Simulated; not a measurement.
# GaTeCl3: one candidate structure

Where does GaTeCl3 go from the start given, tetragonal perovskite type (P4mm, No. 99)?

Computed with an electronic-structure code (DFT PBE, scalar-relativistic, plane waves, PAW, unless a step's input says otherwise).

**1. Starting point**

It takes space group P4mm (No. 99, tetragonal). Conventional cell: a = 4.774 Å, b = 4.774 Å, c = 4.834 Å, α = 90.00°, β = 90.00°, γ = 90.00°. Around Ga (site symmetry 4mm) lie 6 Cl at 2.22 to 2.61 Å. Te (site symmetry 4mm) has 12 Cl at 3.35 to 3.45 Å in its first shell of neighbours. Cl (site symmetry 4mm) has 2 Ga at 2.22 to 2.61 Å in its first shell of neighbours. Around Cl (site symmetry 2mm) lie 2 Ga at 2.39 Å.

Structure file:

```cif
data_structure
_symmetry_space_group_name_H-M 'P4mm'
_symmetry_Int_Tables_number 99
_cell_length_a 4.7738
_cell_length_b 4.7738
_cell_length_c 4.8337
_cell_angle_alpha 90.000
_cell_angle_beta 90.000
_cell_angle_gamma 90.000
_cell_volume 110.16
loop_
_atom_site_label
_atom_site_type_symbol
_atom_site_symmetry_multiplicity
_atom_site_Wyckoff_symbol
_atom_site_fract_x
_atom_site_fract_y
_atom_site_fract_z
_atom_site_occupancy
Ga1 Ga 1 b 0.50000 0.50000 0.51500 1
Te1 Te 1 a 0.00000 0.00000 0.00000 1
Cl1 Cl 1 b 0.50000 0.50000 0.97500 1
Cl2 Cl 2 c 0.00000 0.50000 0.48500 1
```

**2. Quick check of gap, pressure and forces**

The input, input.yaml:

```yaml
crystal:
  lattice:
    - [4.7738491379, 0.0, 0.0]
    - [0.0, 4.7738491379, 0.0]
    - [0.0, 0.0, 4.8336718088]
  atoms:
    - { symbol: Ga, position: [0.5, 0.5, 0.515] }
    - { symbol: Te, position: [0.0, 0.0, 0.0] }
    - { symbol: Cl, position: [0.5, 0.5, 0.975] }
    - { symbol: Cl, position: [0.0, 0.5, 0.485] }
    - { symbol: Cl, position: [0.5, 0.0, 0.485] }
basis:
  ecutwfc: 420
kpoints:
  mp_grid: { grid: [4, 4, 4] }
hamiltonian:
  xc: pbe
scf:
  occupations: { method: gaussian, width: 0.1 }
  lower_state_search: "off"
output:
  forces: true
  stress: true
  eigenvalues: true
```

Command:

```console
> dft run input.yaml --threads 1 --pin off --max-ram 2560MiB --backend cpu --events-out ev --progress --plain --runs-dir out
```

Standard output, shortened:

```text
Warning: RAYON_NUM_THREADS=1 ignored (pool sized by the plan → 1); use --threads N
[...]
Pseudopotentials: kind: paw
Pseudopotential: Ga, paw, valence charge 13, recommended cutoff 420 eV (normal), Ga.paw
Pseudopotential: Te, paw, valence charge 16, recommended cutoff 420 eV (normal), Te.paw
Pseudopotential: Cl, paw, valence charge 7, recommended cutoff 420 eV (normal), Cl.paw
Functional definition: PBE
[...]
Crystal: 5 atoms, lattice volume = 110.158 Å³
Basis set: ecut = 420 eV, 2113 PW (Γ), exchange–correlation on 64×64×72 points (8 copies of the dense FFT grid, shifted against one another)
Bands: 30, of which v1, the nominal top of the filled ones, is band 25 counted from 1 (24 counted from 0)
Symmetry: 8 space group operations
[...]
SCF converged after 7 iterations
Free energy (F): -14002.105677 eV
[...]
E sigma→0 (E₀):  -14002.092649 eV
Entropy (-TS):   -0.026056 eV (-5.211 meV/atom)
Fermi energy:    7.426793 eV
[...]
--- Forces (eV/Å), atoms counted from 1 ---
  atom   1  Ga     0.00000000     0.00000000    -0.68621613
  atom   2  Te    -0.00000000     0.00000000    -0.14387646
  atom   3  Cl     0.00000000     0.00000000     1.10039448
  atom   4  Cl     0.00000000     0.00000000    -0.13513751
  atom   5  Cl     0.00000000     0.00000000    -0.13513751
[...]
--- Stress (GPa, compression-positive) ---
        6.046092       0.000000       0.000000
        0.000000       6.046092       0.000000
        0.000000       0.000000       7.562401
  P = ⅓ Tr σ = 6.5515 GPa (65.515 kbar)
--- Band table (eV; the first three rows and the last of 18) ---
[...]
```

Wall time 9.3 s (1 thread of Arm Neoverse N1, shared host); peak memory 0.33 GiB.

The probe gives pressure 6.6 GPa, largest force 1.10 eV/Å, gap on this mesh none (metal). Stress or forces are large, so a loose relaxation on a coarse mesh comes first.

(Part 1 of 3 ends here.)
